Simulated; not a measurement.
# In4SbAs3: the cell at several levels of theory, part 2 of 2

The system is an ordered 8-atom cell of In4SbAs3 on the zincblende lattice (Pmm2), a generated structure that needn't be the ground state.

Plane waves. Earlier steps stand in the parts before.

## Step 3: Relaxation with r2SCAN

It starts from the cell of step 2.

input.yaml reads:

```yaml
crystal:
  lattice:
    - [4.4544486575, 0.0, 0.0]
    - [0.0, 8.9193726926, 0.0]
    - [0.0, 0.0, 6.2916231578]
  atoms:
    - { symbol: As, position: [0.0, 0.2425906756, 0.0003416396] }
    - { symbol: In, position: [0.5, 0.2379156818, 0.7581142675] }
    - { symbol: As, position: [0.5, 0.0, 0.5001143551] }
    - { symbol: In, position: [0.0, 0.0, 0.25783044] }
    - { symbol: As, position: [0.0, 0.7574093244, 0.0003416396] }
    - { symbol: In, position: [0.5, 0.7620843182, 0.7581142675] }
    - { symbol: Sb, position: [0.5, 0.5, 0.5006046265] }
    - { symbol: In, position: [0.0, 0.5, 0.2245387644] }
kpoints:
  mp_grid: { grid: [6, 4, 4] }
hamiltonian:
  xc: r2scan
scf:
  occupations: { method: fermi_dirac, width: 0.02 }
relax:
  f_tol: 0.005
  cell: {}
```

On the command line:

```sh
$ dft run input.yaml --threads 4 --pin off --max-ram 6451MiB --backend cpu --events-out ev --progress --plain --runs-dir out
```

The program printed:

```text
Warning: RAYON_NUM_THREADS=4 ignored (pool sized by the plan → 4); use --threads N
Engine: dft, aarch64-unknown-linux-gnu
Pseudopotentials: kind: paw
Pseudopotential: As, paw, valence charge 15, recommended cutoff 500 eV (meta_gga), As.paw
Pseudopotential: In, paw, valence charge 13, recommended cutoff 500 eV (meta_gga), In.paw
Pseudopotential: Sb, paw, valence charge 15, recommended cutoff 500 eV (meta_gga), Sb.paw
Functional definition: r2SCAN
  parameter k0 = 0.174
  parameter k1 = 0.065
  parameter a1 = 4.9479
  exchange = r2scan_x(k0 = k0, k1 = k1, a1 = a1)
  correlation = r2scan_c
Crystal: 8 atoms, lattice volume = 249.972 Å³
Basis set: ecut = 500 eV, 6343 PW (Γ), exchange–correlation on 144×288×192 points (64 copies of the dense FFT grid, shifted against one another)
Bands: 68, of which v1, the nominal top of the filled ones, is band 56 counted from 1 (55 counted from 0)
Symmetry: 4 space group operations
Space group: Pmm2 (ITA 25), of the structure as read, at distance tolerance 6.3e-5 Å
k-points: 36 of 96 (time reversal used)
Non-local potential: As, projectors of the file, l = 0: 2, l = 1: 2, l = 2: 3, l = 3: 1
Non-local potential: In, projectors of the file, l = 0: 2, l = 1: 2, l = 2: 2, l = 3: 2
Non-local potential: Sb, projectors of the file, l = 0: 2, l = 1: 2, l = 2: 2, l = 3: 2
PAW form: soft (Blöchl's): semilocal exchange-correlation on the pseudo side does not see the compensation charge
PAW frozen core: As, regenerated for the run's functional (the file was generated under x = pbe(κ = 0.804, μ = 0.2195149727645171), c = pbe(β = 0.06672455060314922))
PAW frozen core: In, regenerated for the run's functional (the file was generated under x = pbe(κ = 0.804, μ = 0.2195149727645171), c = pbe(β = 0.06672455060314922))
PAW frozen core: Sb, regenerated for the run's functional (the file was generated under x = pbe(κ = 0.804, μ = 0.2195149727645171), c = pbe(β = 0.06672455060314922))
PAW one-centre angular grid: As, 590 points (default); XC on 160 Gauss nodes
PAW one-centre angular grid: In, 590 points (default); XC on 289 of its mesh's 2783 points in the sphere
PAW one-centre angular grid: Sb, 590 points (default); XC on 160 Gauss nodes
Initial density: superposition of atomic densities (neutral atoms: chi_scale 0, normalization atom), corrected by the library's trained network
Initial wavefunctions: pseudopotential atomic-orbital guess
Functional: x = r2scan, c = r2scan; τ floored in thin density (d = 2e-4 eV/Å³)
SCF iter   1: F=—  HF=-43542.775305 eV  |F-HF|=—  |Δ(HF+E_count)|=         —  Δρ=5.85e-3  dr2=4.93e-2  dr2_τ=2.47e-2  ethr=1.77e-3  ⟨swp⟩=6.8  Hψ=10045  notcnv=0  defer=10
preconditioner: auto → LDOS  [insulator: Δε(μ)=0.638 eV  Ē_g=14.285 eV  σ=0.020 eV  W_gap=0.54  n_scr=56 (ndim 8)  ℏωp=19.9 eV  f_vac=0.123  D(μ)=0.70/eV (n_scr^D=2)  ε∞_Penn≈2.9  β→1.0]
SCF iter   2: F=—  HF=-43542.811943 eV  |F-HF|=—  |Δ(HF+E_count)|=   3.66e-2  Δρ=3.23e-3  dr2=2.47e-2  dr2_τ=2.59e-4  ethr=4.40e-5  ⟨swp⟩=3.0  Hψ=5279  notcnv=0  defer=222
SCF iter   3: F=—  HF=-43542.795948 eV  |F-HF|=—  |Δ(HF+E_count)|=   1.60e-2  Δρ=6.14e-4  dr2=1.65e-3  dr2_τ=1.88e-5  ethr=2.20e-5  ⟨swp⟩=3.0  Hψ=4661  notcnv=0  defer=114
automatic band count: iteration 3 solves 65 bands in place of 68: the levels show a gap, and the empty bands left out lie too high to hold charge; the band table lists the bands solved (type scf.n_extra_bands for more)
SCF iter   4: F=—  HF=-43542.795841 eV  |F-HF|=—  |Δ(HF+E_count)|=   1.06e-4  Δρ=3.00e-4  dr2=1.09e-3  dr2_τ=1.10e-5  ethr=1.47e-6  ⟨swp⟩=2.1  Hψ=3729  notcnv=0  defer=114
SCF iter   5: F=—  HF=-43542.795598 eV  |F-HF|=—  |Δ(HF+E_count)|=   2.43e-4  Δρ=6.42e-5  dr2=1.95e-5  dr2_τ=1.71e-7  ethr=9.70e-7  ⟨swp⟩=2.0  Hψ=2676  notcnv=0  defer=114
SCF iter   6: F=—  HF=-43542.795633 eV  |F-HF|=—  |Δ(HF+E_count)|=   3.47e-5  Δρ=1.53e-5  dr2=1.16e-6  dr2_τ=2.66e-8  ethr=1.74e-8  ⟨swp⟩=2.2  Hψ=3698  notcnv=0  defer=114
SCF iter   7: F=-43542.795633 eV  HF=-43542.795633 eV  |F-HF|=1.28e-8  |Δ(HF+E_count)|=   7.33e-8  Δρ=4.43e-6  dr2=7.76e-8  dr2_τ=2.40e-9  ethr=8.93e-11  ⟨swp⟩=3.8  Hψ=10504  notcnv=0
SCF 1 converged in 7 iterations: F = -43542.795633 eV  dr2 = 7.76e-8
relax step   1: F+E_penalty+E_count = -43542.79563259 eV  Δ(F+E_penalty+E_count) = +0.000e0 eV  max|allowed force component| = 1.882e-2 eV/Å  Δτ_max = 0.0000 Å  P = -1.812 GPa  Ω = 249.972 Å³  (7 SCF iters, dr2 threshold 1.00e-7 eV, accepted)
Crystal: 8 atoms, lattice volume = 233.438 Å³
Basis set: ecut = 500 eV, 5915 PW (Γ), exchange–correlation on 144×288×192 points (64 copies of the dense FFT grid, shifted against one another)
Initial density: handed on by an earlier stage of this run
Initial wavefunctions: those handed on with the density
iter 1 solved again at ethr=1.03e-5 eV; its pass at ethr=3.10e-3 eV (dr2=1.16e-2 eV) is discarded
SCF iter   1: F=—  HF=-43542.508305 eV  |F-HF|=—  |Δ(HF+E_count)|=         —  Δρ=1.57e-3  dr2=1.06e-2  dr2_τ=1.08e-1  ethr=1.03e-5  ⟨swp⟩=3.2  Hψ=11767  notcnv=0
automatic band count: iteration 1 solves 65 bands in place of 68: the levels show a gap, and the empty bands left out lie too high to hold charge; the band table lists the bands solved (type scf.n_extra_bands for more)
preconditioner: auto → Kerker (q_TF=auto, 2.414 Å⁻¹)  [metal: Δε(μ)=0.027 eV  Ē_g=13.963 eV  σ=0.020 eV  W_gap=0.30  n_scr=56 (ndim 8)  ℏωp=20.6 eV  f_vac=0.081  D(μ)=0.67/eV (n_scr^D=0)]
SCF iter   2: F=—  HF=-43542.809550 eV  |F-HF|=—  |Δ(HF+E_count)|=   3.01e-1  Δρ=1.80e-3  dr2=1.20e-2  dr2_τ=5.93e-5  ethr=9.49e-6  ⟨swp⟩=5.9  Hψ=6917  notcnv=0  defer=219
automatic band count: iteration 2 solves 68 bands in place of 65: the levels no longer show a gap clear of their residuals, so the SCF keeps every band
SCF iter   3: F=—  HF=-43542.809208 eV  |F-HF|=—  |Δ(HF+E_count)|=   3.43e-4  Δρ=1.08e-3  dr2=5.18e-3  dr2_τ=1.68e-5  ethr=9.49e-6  ⟨swp⟩=1.0  Hψ=2844  notcnv=0  defer=219
SCF iter   4: F=—  HF=-43542.809043 eV  |F-HF|=—  |Δ(HF+E_count)|=   1.65e-4  Δρ=4.60e-4  dr2=1.26e-3  dr2_τ=5.06e-6  ethr=4.62e-6  ⟨swp⟩=2.7  Hψ=3854  notcnv=0  defer=219
SCF iter   5: F=—  HF=-43542.808943 eV  |F-HF|=—  |Δ(HF+E_count)|=   9.99e-5  Δρ=3.21e-4  dr2=2.79e-4  dr2_τ=1.87e-6  ethr=1.12e-6  ⟨swp⟩=3.0  Hψ=4010  notcnv=0  defer=219
SCF iter   6: F=—  HF=-43542.809008 eV  |F-HF|=—  |Δ(HF+E_count)|=   6.52e-5  Δρ=1.73e-4  dr2=1.09e-4  dr2_τ=4.32e-7  ethr=2.49e-7  ⟨swp⟩=1.9  Hψ=2302  notcnv=0  defer=219
SCF iter   7: F=—  HF=-43542.809006 eV  |F-HF|=—  |Δ(HF+E_count)|=   1.69e-6  Δρ=9.51e-5  dr2=3.37e-5  dr2_τ=1.94e-7  ethr=9.77e-8  ⟨swp⟩=1.7  Hψ=2331  notcnv=0  defer=219
SCF iter   8: F=—  HF=-43542.809005 eV  |F-HF|=—  |Δ(HF+E_count)|=   1.01e-6  Δρ=4.43e-5  dr2=8.05e-6  dr2_τ=4.42e-8  ethr=3.00e-8  ⟨swp⟩=2.0  Hψ=2629  notcnv=0  defer=219
SCF iter   9: F=—  HF=-43542.809005 eV  |F-HF|=—  |Δ(HF+E_count)|=   3.80e-7  Δρ=1.96e-5  dr2=1.63e-6  dr2_τ=8.54e-9  ethr=7.18e-9  ⟨swp⟩=2.0  Hψ=3010  notcnv=0  defer=219
SCF iter  10: F=-43542.809005 eV  HF=-43542.809005 eV  |F-HF|=1.13e-8  |Δ(HF+E_count)|=   2.20e-7  Δρ=3.83e-6  dr2=7.60e-8  dr2_τ=6.46e-10  ethr=7.14e-10  ⟨swp⟩=4.3  Hψ=7383  notcnv=0
SCF 2 converged in 10 iterations: F = -43542.809005 eV  dr2 = 7.60e-8
relax step   2: F+E_penalty+E_count = -43542.80900484 eV  Δ(F+E_penalty+E_count) = -1.337e-2 eV  max|allowed force component| = 8.471e-2 eV/Å  Δτ_max = 0.0048 Å  P = +1.780 GPa  Ω = 233.438 Å³  energy of the carried Pulay correction = +1.321e-3 eV  (10 SCF iters, dr2 threshold 8.00e-7 eV, accepted)
Crystal: 8 atoms, lattice volume = 241.328 Å³
Basis set: ecut = 500 eV, 6075 PW (Γ), exchange–correlation on 144×288×192 points (64 copies of the dense FFT grid, shifted against one another)
iter 1 solved again at ethr=3.32e-6 eV; its pass at ethr=3.10e-3 eV (dr2=3.72e-3 eV) is discarded
SCF iter   1: F=—  HF=-43542.769389 eV  |F-HF|=—  |Δ(HF+E_count)|=         —  Δρ=9.41e-4  dr2=3.47e-3  dr2_τ=2.94e-2  ethr=3.32e-6  ⟨swp⟩=3.8  Hψ=12441  notcnv=0
automatic band count: iteration 1 solves 65 bands in place of 68: the levels show a gap, and the empty bands left out lie too high to hold charge; the band table lists the bands solved (type scf.n_extra_bands for more)
preconditioner: auto → LDOS  [insulator: Δε(μ)=0.770 eV  Ē_g=13.812 eV  σ=0.020 eV  W_gap=0.55  n_scr=56 (ndim 8)  ℏωp=20.3 eV  f_vac=0.111  D(μ)=0.71/eV (n_scr^D=2)  ε∞_Penn≈3.2  β→1.0]
SCF iter   2: F=—  HF=-43542.850312 eV  |F-HF|=—  |Δ(HF+E_count)|=   8.09e-2  Δρ=9.78e-4  dr2=4.37e-3  dr2_τ=7.20e-5  ethr=3.09e-6  ⟨swp⟩=3.4  Hψ=4890  notcnv=0
SCF iter   3: F=—  HF=-43542.849255 eV  |F-HF|=—  |Δ(HF+E_count)|=   1.06e-3  Δρ=3.95e-4  dr2=3.05e-4  dr2_τ=3.58e-6  ethr=3.09e-6  ⟨swp⟩=2.1  Hψ=3936  notcnv=0
SCF iter   4: F=—  HF=-43542.849387 eV  |F-HF|=—  |Δ(HF+E_count)|=   1.32e-4  Δρ=1.72e-4  dr2=1.67e-4  dr2_τ=4.00e-6  ethr=2.73e-7  ⟨swp⟩=2.0  Hψ=4357  notcnv=0
SCF iter   5: F=—  HF=-43542.849337 eV  |F-HF|=—  |Δ(HF+E_count)|=   4.95e-5  Δρ=5.01e-5  dr2=2.67e-5  dr2_τ=4.17e-7  ethr=1.49e-7  ⟨swp⟩=2.0  Hψ=3997  notcnv=0
SCF iter   6: F=—  HF=-43542.849331 eV  |F-HF|=—  |Δ(HF+E_count)|=   5.71e-6  Δρ=1.63e-5  dr2=1.19e-6  dr2_τ=2.28e-8  ethr=2.38e-8  ⟨swp⟩=2.0  Hψ=3363  notcnv=0
SCF iter   7: F=-43542.849331 eV  HF=-43542.849331 eV  |F-HF|=7.33e-9  |Δ(HF+E_count)|=   1.75e-7  Δρ=5.45e-6  dr2=7.09e-8  dr2_τ=2.96e-9  ethr=7.14e-10  ⟨swp⟩=4.9  Hψ=7870  notcnv=0
SCF 3 converged in 7 iterations: F = -43542.849331 eV  dr2 = 7.09e-8
relax step   3: F+E_penalty+E_count = -43542.84933124 eV  Δ(F+E_penalty+E_count) = -4.033e-2 eV  max|allowed force component| = 1.056e-2 eV/Å  Δτ_max = 0.0075 Å  P = -0.097 GPa  Ω = 241.328 Å³  energy of the carried Pulay correction = +6.793e-4 eV  (7 SCF iters, dr2 threshold 8.00e-7 eV, accepted)
Crystal: 8 atoms, lattice volume = 240.916 Å³
iter 1 solved again at ethr=3.54e-8 eV; its pass at ethr=3.10e-3 eV (dr2=3.97e-5 eV) is discarded
SCF iter   1: F=—  HF=-43542.848977 eV  |F-HF|=—  |Δ(HF+E_count)|=         —  Δρ=1.29e-4  dr2=3.58e-5  dr2_τ=3.88e-4  ethr=3.54e-8  ⟨swp⟩=3.0  Hψ=10935  notcnv=0
automatic band count: iteration 1 solves 65 bands in place of 68: the levels show a gap, and the empty bands left out lie too high to hold charge; the band table lists the bands solved (type scf.n_extra_bands for more)
preconditioner: auto → LDOS  [insulator: Δε(μ)=0.735 eV  Ē_g=13.825 eV  σ=0.020 eV  W_gap=0.53  n_scr=56 (ndim 8)  ℏωp=20.3 eV  f_vac=0.103  D(μ)=0.70/eV (n_scr^D=2)  ε∞_Penn≈3.2  β→1.0]
SCF iter   2: F=—  HF=-43542.849501 eV  |F-HF|=—  |Δ(HF+E_count)|=   5.23e-4  Δρ=1.24e-4  dr2=6.88e-5  dr2_τ=2.39e-6  ethr=3.20e-8  ⟨swp⟩=3.0  Hψ=4242  notcnv=0
SCF iter   3: F=—  HF=-43542.849485 eV  |F-HF|=—  |Δ(HF+E_count)|=   1.59e-5  Δρ=3.93e-5  dr2=4.73e-6  dr2_τ=3.54e-8  ethr=3.20e-8  ⟨swp⟩=2.0  Hψ=3637  notcnv=0
SCF iter   4: F=—  HF=-43542.849517 eV  |F-HF|=—  |Δ(HF+E_count)|=   3.27e-5  Δρ=1.92e-5  dr2=5.16e-6  dr2_τ=3.59e-8  ethr=4.22e-9  ⟨swp⟩=2.0  Hψ=3638  notcnv=0
SCF iter   5: F=—  HF=-43542.849516 eV  |F-HF|=—  |Δ(HF+E_count)|=   9.96e-7  Δρ=7.40e-6  dr2=4.23e-7  dr2_τ=8.55e-9  ethr=4.22e-9  ⟨swp⟩=2.0  Hψ=3530  notcnv=0
SCF iter   6: F=-43542.849516 eV  HF=-43542.849516 eV  |F-HF|=4.07e-9  |Δ(HF+E_count)|=   9.37e-8  Δρ=1.62e-6  dr2=8.08e-9  dr2_τ=3.54e-10  ethr=2.68e-11  ⟨swp⟩=3.8  Hψ=9535  notcnv=0
SCF 4 converged in 6 iterations: F = -43542.849516 eV  dr2 = 8.08e-9
relax step   4: F+E_penalty+E_count = -43542.84951635 eV  Δ(F+E_penalty+E_count) = -1.851e-4 eV  max|allowed force component| = 4.596e-3 eV/Å  Δτ_max = 0.0025 Å  P = -0.005 GPa  Ω = 240.916 Å³  energy of the carried Pulay correction = +7.123e-4 eV  (6 SCF iters, dr2 threshold 3.01e-8 eV, accepted)
Initial wavefunctions: pseudopotential atomic-orbital guess (no wavefunctions were taken with the density)
iter 1 solved again at ethr=7.50e-8 eV; its pass at ethr=3.10e-3 eV (dr2=8.40e-5 eV) is discarded
SCF iter   1: F=—  HF=-43542.848851 eV  |F-HF|=—  |Δ(HF+E_count)|=         —  Δρ=2.15e-5  dr2=1.50e-7  dr2_τ=8.90e-7  ethr=7.50e-8  ⟨swp⟩=3.2  Hψ=16741  notcnv=0
preconditioner: auto → LDOS  [insulator: Δε(μ)=0.736 eV  Ē_g=14.367 eV  σ=0.020 eV  W_gap=0.53  n_scr=56 (ndim 8)  ℏωp=20.3 eV  f_vac=0.103  D(μ)=0.70/eV (n_scr^D=2)  ε∞_Penn≈3.0  β→1.0]
SCF iter   2: F=—  HF=-43542.848888 eV  |F-HF|=—  |Δ(HF+E_count)|=   3.65e-5  Δρ=4.41e-6  dr2=4.47e-8  dr2_τ=8.88e-10  ethr=1.34e-10  ⟨swp⟩=2.2  Hψ=4487  notcnv=0
SCF iter   3: F=—  HF=-43542.848888 eV  |F-HF|=—  |Δ(HF+E_count)|=   2.21e-8  Δρ=1.97e-6  dr2=1.75e-8  dr2_τ=2.36e-10  ethr=3.99e-11  ⟨swp⟩=2.0  Hψ=4465  notcnv=0
SCF iter   4: F=—  HF=-43542.848888 eV  |F-HF|=—  |Δ(HF+E_count)|=   5.86e-9  Δρ=6.46e-7  dr2=1.54e-9  dr2_τ=1.84e-11  ethr=1.56e-11  ⟨swp⟩=2.0  Hψ=4463  notcnv=0
SCF iter   5: F=-43542.848888 eV  HF=-43542.848888 eV  |F-HF|=2.18e-11  |Δ(HF+E_count)|=  7.06e-10  Δρ=1.34e-7  dr2=3.53e-11  dr2_τ=2.41e-12  ethr=1.00e-12  ⟨swp⟩=3.7  Hψ=10366  notcnv=0
SCF 5 converged in 5 iterations: F = -43542.848888 eV  dr2 = 3.53e-11
relax step   5: F+E_penalty+E_count = -43542.84888770 eV  Δ(F+E_penalty+E_count) = +6.287e-4 eV  max|allowed force component| = 4.592e-3 eV/Å  Δτ_max = 0.0000 Å  P = -0.008 GPa  Ω = 240.916 Å³  stress off target by 1.65e-2 GPa  SCF on the basis re-selected at this cell (its energy is not comparable with the rows above)  (5 SCF iters)
basis re-selected at this cell: Δ(F+E_penalty+E_count) = +6.287e-4 eV, ΔP = -0.003 GPa vs the last step (what re-selecting the basis moved, of the pressure what is left beyond the Pulay correction that the steps carried, after the strain that the cell walked since its last selection, with what the two solves' SCF thresholds leave and, on support functions, any second-order correction that the steps lacked; it is no measure of the basis error at this ecutwfc). This SCF's stress stands 1.65e-2 GPa from its target on what of the cell is left free (relax.cell.stress_tol is 5.00e-2 GPa) and its largest allowed force component is 4.59e-3 eV/Å (relax.f_tol is 5.00e-3 eV/Å): within both
SCF converged after 5 iterations
Free energy (F): -43542.848888 eV
Harris-Foulkes:  -43542.848888 eV  (|F-HF|=2.18e-11)
Internal energy: -43542.848041 eV  (E = F + TS)
E sigma→0 (E₀):  -43542.848464 eV
Entropy (-TS):   -0.000847 eV (-0.106 meV/atom)
Fermi energy:    7.239167 eV
--- Per-component energies (eV) ---
  E_band       = -1310.903650
  E_kinetic    = 1486.568501
  E_local      = -13260.876602  (includes V_loc(G=0)·N_el)
  E_nonlocal   = -174.655584
  E_hartree    = 6236.484189
  E_xc         = -1151.596169
  E_vxc        = -779.777792  (∫ρ·V_xc dr)
  E_paw        = -26886.831408  (= ΣΔE_a)
  E_vpaw       = -1104.772916  (= ΣTr[D̂ρ^β])
  E_aug_tail   = 0.000010  (compensation charges beyond the density's cutoff)
  E_vtau       = 49.642749  (kinetic-family band-sum trace: ∫τ·v_τ [+ j·A + Jᵃ·Aᵃ] dr)
  E_ewald      = -9791.936974
  E_core_change = -0.004003  (= ΣΔE_core)
  E_smearing   = -0.000847  (= −TS)
  E_closure    = 0.000000  (closes the sum)
  Σ components = -43542.848888   (vs F -43542.848888, Δ=0.00e0)
--- Forces (eV/Å), atoms counted from 1 ---
  atom   1  As    -0.00000000    -0.00272463    -0.00105442
  atom   2  In     0.00000000    -0.00005156     0.00425509
  atom   3  As    -0.00000000     0.00000000     0.00037219
  atom   4  In     0.00000000     0.00000000    -0.00076967
  atom   5  As    -0.00000000     0.00272463    -0.00105442
  atom   6  In     0.00000000     0.00005156     0.00425509
  atom   7  Sb    -0.00000000     0.00000000    -0.00459239
  atom   8  In     0.00000000    -0.00000000    -0.00141181
  max |Σ_I F_I| component: 3.30e-7 eV/Å
--- Stress (GPa, compression-positive) ---
       -0.000307       0.000000      -0.000000
        0.000000      -0.016538      -0.000000
       -0.000000      -0.000000      -0.008147
  P = ⅓ Tr σ = -0.0083 GPa (-0.083 kbar)
--- Relaxed structure (4 steps of the walk, 4 accepted, 1 SCFs on fresh bases) ---
  F+E_penalty+E_count = -43542.84888770 eV   max|allowed force component| = 4.592e-3 eV/Å   (the final SCF, on the basis selected at the relaxed cell)
  cell:  # Å, volume = 240.9160 Å³
    - [4.398352240022289, 0.0, 0.0]
    - [0.0, 8.81122723536481, 0.0]
    - [0.0, 0.0, 6.216403195056666]
  atoms:
    - { symbol: As, position: [-3.377820432432558e-36, 0.24230727272944377, 0.0004196042661124406] }
    - { symbol: In, position: [0.49999999999999994, 0.23775692494692985, 0.758180532711102] }
    - { symbol: As, position: [0.49999999999999994, -3.7986211651725026e-22, 0.4999864080885521] }
    - { symbol: In, position: [2.0266922594595347e-36, -3.7986211651725026e-22, 0.25810882630615306] }
    - { symbol: As, position: [2.0266922594595347e-36, 0.7576927272705563, 0.0004196042661124406] }
    - { symbol: In, position: [0.49999999999999994, 0.7622430750530701, 0.758180532711102] }
    - { symbol: Sb, position: [0.49999999999999994, 0.5, 0.5008198635082188] }
    - { symbol: In, position: [2.0266922594595347e-36, 0.5, 0.22388462834264708] }
```

Run time: 2.3 min. Hardware: 4 threads of Arm Neoverse V1, shared host; peak memory 1.5 GiB.

Ionic steps:

```csv
step,energy change (meV/atom),largest force (eV/Å),pressure (GPa),volume (Å³/atom)
1,0.0,0.0188,-1.81,31.246
2,-1.7,0.0847,1.78,29.180
3,-6.7,0.0106,-0.10,30.166
4,-6.7,0.0046,-0.01,30.114
5,-6.7,0.0046,-0.01,30.114
```

Step 5 solves the same cell on a plane-wave basis chosen anew, so the energy can jump there without a move.

The table lists every geometry solved, with passes on a fresh basis, whose energies don't compare exactly with the rows above.

|  | before | after | change |
| --- | --- | --- | --- |
| a (Å) | 4.454 | 4.398 | -1.26 % |
| b (Å) | 8.919 | 8.811 | -1.21 % |
| c (Å) | 6.292 | 6.216 | -1.20 % |
| volume (Å³/atom) | 31.246 | 30.114 | -3.62 % |
| shortest distance (Å) | 2.672 | 2.639 | -1.22 % |
| space group | Pmm2 | Pmm2 | same |

## Step 4: Results

The summary covers parts 1 to 2.

```
 level  a (Å)  b (Å)  c (Å)  volume (Å³/atom)  space group  SCF geometries
   PBE  4.454  8.919  6.292            31.246         Pmm2               7
r2SCAN  4.398  8.811  6.216            30.114         Pmm2               5
```

The first relaxation changed the volume by +12.0 % from the start. r2SCAN gives the smallest cell and PBE the largest; they differ by 3.8 % in volume, a mean of 1.2 % in length.
